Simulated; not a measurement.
# CH6GaN: harmonic frequencies at the relaxed geometry, by script

At which frequencies does CH6GaN vibrate? The task is harmonic frequencies at the relaxed geometry, for CH6GaN. SMILES: [CH3][GaH][NH2].

Program: an electronic-structure code through its Python package. Level of theory: PBE0/def2-SVP. These are calculated values, not measurements.

## (1) Starting point

Bond lengths: C1–Ga2 2.018 Å, Ga2–N3 1.813 Å, C1–H4 1.093 Å, C1–H5 1.092 Å, C1–H6 1.094 Å, Ga2–H7 1.561 Å, N3–H8 1.013 Å, N3–H9 1.014 Å. Angles: C1–Ga2–N3 121.1°, C1–Ga2–H7 126.8°, N3–Ga2–H7 112.1°, Ga2–C1–H4 111.2°, Ga2–C1–H5 112.3°, Ga2–C1–H6 108.9°, H4–C1–H5 107.6°, H4–C1–H6 108.0°, H5–C1–H6 108.7°, Ga2–N3–H8 125.8°, Ga2–N3–H9 125.7°, H8–N3–H9 108.4°.

No structure file is read: the coordinates are typed or built in the script.

## (2) The script

File ch6gan_freq.py:

```python
"""Vibrations and zero-point energy of CH6GaN."""

import itertools

import dft as az
from ase.data import atomic_numbers, covalent_radii
import numpy as np

config = {
    "basis_set": "def2-SVP",
    "xc": "pbe0",
}

GEOMETRY = """
C    -0.27166    0.98362   -1.17492
Ga    0.54835   -0.48542   -0.06125
N    -0.08687   -0.87188    1.59242
H    -0.99174    0.58061   -1.89128
H     0.47752    1.54429   -1.73837
H    -0.80250    1.67512   -0.51465
H     1.74575   -1.40397   -0.45911
H     0.24572   -1.61296    2.19728
H    -0.86457   -0.40942    2.04987
"""

system = az.Crystal.molecule()
for line in GEOMETRY.strip().splitlines():
    symbol, *xyz = line.split()
    system = system.atom(symbol, [float(v) for v in xyz])

model = (
    system.calculation()
    .basis(gaussian=config["basis_set"])
    .functional(config["xc"])
)
symbols = [site.symbol for site in system.cartesian_sites]
start = np.array([site.position_ang for site in system.cartesian_sites], dtype=float)
data = model.relax(force_tolerance=0.003, max_steps=100).run(threads=1).report
end = np.array(data["positions_ang"])

# pairs closer than 1.2 times the sum of covalent radii, before or after
radius = [covalent_radii[atomic_numbers[s]] for s in symbols]
span = lambda where, i, j: np.linalg.norm(where[i] - where[j])
bonded = [(i, j) for i, j in itertools.combinations(range(len(symbols)), 2) if min(span(start, i, j), span(end, i, j)) < 1.2 * (radius[i] + radius[j])]
print("pair        before    after (A)")
for i, j in bonded:
    print(f"{symbols[i]}{i}-{symbols[j]}{j}".ljust(10), f"{span(start, i, j):8.4f} {span(end, i, j):8.4f}")

# frequencies need a stationary point, so they are taken at the relaxed geometry
minimum = az.Crystal.molecule()
for symbol, place in zip(symbols, end):
    minimum = minimum.atom(symbol, place.tolist())
vibrating = (
    minimum.calculation()
    .basis(gaussian=config["basis_set"])
    .functional(config["xc"])
    .phonons(temperatures=(200, 600, 100))
)
vib = vibrating.run(threads=1).report["vibrations"]
sums = vib["harmonic_sums"]
modes = [m["omega_inv_cm"] for m in sums["modes_at_gamma"] if m["rigid_motion"] == "no"]
print("frequencies (1/cm):", " ".join(f"{w:.0f}" for w in modes))
print("imaginary modes:", sum(w < 0 for w in modes), " zero-point energy:", round(sums["zero_point_energy_ev"], 4), "eV")
print("T (K)   F_vib (eV)   S_vib (meV/K)   C_vib (meV/K)")
for row in zip(sums["temperatures_k"], sums["vibrational_free_energy_ev"], vib["entropy_ev_per_k"], vib["heat_capacity_ev_per_k"]):
    print(f"{row[0]:6.1f} {row[1]:11.4f} {1000 * row[2]:13.4f} {1000 * row[3]:15.4f}")
```

## (3) The calls as engine input

The package turns the script's settings into the engine's input (first run):

```yaml
crystal:
  periodic: [false, false, false]
  atoms:
    - { symbol: C, position_ang: [-0.27166, 0.98362, -1.17492] }
    - { symbol: Ga, position_ang: [0.54835, -0.48542, -0.06125] }
    - { symbol: "N", position_ang: [-0.08687, -0.87188, 1.59242] }
    - { symbol: H, position_ang: [-0.99174, 0.58061, -1.89128] }
    - { symbol: H, position_ang: [0.47752, 1.54429, -1.73837] }
    - { symbol: H, position_ang: [-0.8025, 1.67512, -0.51465] }
    - { symbol: H, position_ang: [1.74575, -1.40397, -0.45911] }
    - { symbol: H, position_ang: [0.24572, -1.61296, 2.19728] }
    - { symbol: H, position_ang: [-0.86457, -0.40942, 2.04987] }
basis:
  gaussian:
    orbitals: def2-SVP
hamiltonian:
  xc: pbe0
relax:
  f_tol: 0.003
  max_steps: 100
```

## (4) Launch

The run is started by

```bash
$ python ch6gan_freq.py
```

Standard output:

```text
pair        before    after (A)
C0-Ga1       2.0176   1.9634
C0-H3        1.0928   1.1015
C0-H4        1.0923   1.1015
C0-H5        1.0936   1.1000
Ga1-N2       1.8131   1.8157
Ga1-H6       1.5607   1.5686
N2-H7        1.0128   1.0128
N2-H8        1.0139   1.0131
frequencies (1/cm): 71 163 319 370 541 546 576 711 713 751 767 1220 1429 1429 1526 1977 3057 3156 3172 3618 3725
imaginary modes: 0  zero-point energy: 1.8496 eV
T (K)   F_vib (eV)   S_vib (meV/K)   C_vib (meV/K)
 200.0      1.8229        0.3134          0.3977
 300.0      1.7815        0.5161          0.6079
 400.0      1.7199        0.7142          0.7702
 500.0      1.6391        0.9002          0.8965
 600.0      1.5403        1.0730          0.9982
```

Wall time 3.2 min (1 thread of Arm Neoverse V1, shared host); peak memory 0.26 GiB.

## (5) Inputs of later runs

The engine's inputs for the other runs:

Run 2, against run 1:

```diff
@@ -4,9 +4,9 @@
-    - { symbol: C, position_ang: [-0.27166, 0.98362, -1.17492] }
-    - { symbol: Ga, position_ang: [0.54835, -0.48542, -0.06125] }
-    - { symbol: "N", position_ang: [-0.08687, -0.87188, 1.59242] }
-    - { symbol: H, position_ang: [-0.99174, 0.58061, -1.89128] }
-    - { symbol: H, position_ang: [0.47752, 1.54429, -1.73837] }
-    - { symbol: H, position_ang: [-0.8025, 1.67512, -0.51465] }
-    - { symbol: H, position_ang: [1.74575, -1.40397, -0.45911] }
-    - { symbol: H, position_ang: [0.24572, -1.61296, 2.19728] }
-    - { symbol: H, position_ang: [-0.86457, -0.40942, 2.04987] }
+    - { symbol: C, position_ang: [-0.27865053595114864, 0.9464133094069378, -1.1267088961453664] }
+    - { symbol: Ga, position_ang: [0.508444482828394, -0.530338221106765, -0.09968538280489306] }
+    - { symbol: "N", position_ang: [-0.06584063720153176, -0.8114175407237461, 1.5997644530043644] }
+    - { symbol: H, position_ang: [-0.7572453466105316, 0.5643090998031655, -2.042323697193558] }
+    - { symbol: H, position_ang: [0.5039547741163812, 1.6542519329029477, -1.4426620120431584] }
+    - { symbol: H, position_ang: [-1.0322196363373217, 1.498811658293354, -0.5462209518140886] }
+    - { symbol: H, position_ang: [1.6133652155627363, -1.518994393409871, -0.6116424916722925] }
+    - { symbol: H, position_ang: [0.28111673669665527, -1.5471599557882936, 2.2030944687958494] }
+    - { symbol: H, position_ang: [-0.772925053103633, -0.2558858893777298, 2.066374509873143] }
@@ -18,3 +18,5 @@
-relax:
-  f_tol: 0.003
-  max_steps: 100
+phonons:
+  temperatures:
+    t_min: 200.0
+    t_max: 600.0
+    t_step: 100.0
```

## (6) What each run gave

One row for each of the 2 runs:

```tsv
run	kind of run	energy from run 2 (eV)	SCF cycles in all	CPU time (s)
1	relaxation	0.0000	98	55
2	phonons	0.0000	335	140
```

## (7) How the relaxation of run 1 went

Step by step:

```csv
step,energy from step 1 (eV),largest force component (eV/Å)
1,0.0000,0.7154
2,-0.0382,0.2437
3,-0.0428,0.1534
4,-0.0446,0.0496
5,-0.0451,0.0906
6,-0.0455,0.0616
7,-0.0459,0.0676
8,-0.0463,0.0583
9,-0.0466,0.0344
10,-0.0468,0.0256
11,-0.0469,0.0195
12,-0.0469,0.0109
13,-0.0469,0.0090
14,-0.0469,0.0027
```

Step 1 is the start. Step 12 was tried and not accepted.

Before: Bond lengths: C1–Ga2 2.018 Å, Ga2–N3 1.813 Å, C1–H4 1.093 Å, C1–H5 1.092 Å, C1–H6 1.094 Å, Ga2–H7 1.561 Å, N3–H8 1.013 Å, N3–H9 1.014 Å. Angles: C1–Ga2–N3 121.1°, C1–Ga2–H7 126.8°, N3–Ga2–H7 112.1°, Ga2–C1–H4 111.2°, Ga2–C1–H5 112.3°, Ga2–C1–H6 108.9°, H4–C1–H5 107.6°, H4–C1–H6 108.0°, H5–C1–H6 108.7°, Ga2–N3–H8 125.8°, Ga2–N3–H9 125.7°, H8–N3–H9 108.4°.

After: Bond lengths: C1–Ga2 1.963 Å, Ga2–N3 1.816 Å, C1–H4 1.102 Å, C1–H5 1.102 Å, C1–H6 1.100 Å, Ga2–H7 1.569 Å, N3–H8 1.013 Å, N3–H9 1.013 Å. Angles: C1–Ga2–N3 118.6°, C1–Ga2–H7 125.9°, N3–Ga2–H7 115.5°, Ga2–C1–H4 110.4°, Ga2–C1–H5 110.4°, Ga2–C1–H6 112.1°, H4–C1–H5 107.0°, H4–C1–H6 108.4°, H5–C1–H6 108.4°, Ga2–N3–H8 124.2°, Ga2–N3–H9 124.5°, H8–N3–H9 111.3°.

## (8) Harmonic frequencies

Frequencies (cm⁻¹; negative: imaginary): 71, 163, 319, 370, 541, 546, 576, 711, 713, 751, 767, 1220, 1429, 1429, 1526, 1977, 3057, 3156, 3172, 3618, 3725.

## (9) Outcome

| quantity | value |
| --- | --- |
| runs compared | 2 |
| moves of the relaxation of run 1 | 12 |
| energy gained in run 1 | 0.047 eV |
| last largest force component of run 1 | 0.0027 eV/Å |
| highest frequency | 3725 cm⁻¹ |
| imaginary modes | 0 |
| zero-point energy | 1.850 eV |

**Reading.** Run 1: After 12 moves the largest shift is 0.317 Å, of atom 5 (H). All frequencies are real, so the geometry is a minimum. The values are harmonic; measured fundamentals also hold anharmonic shifts, mostly downward for stretches. The frequencies are harmonic and unscaled, in a modest basis.
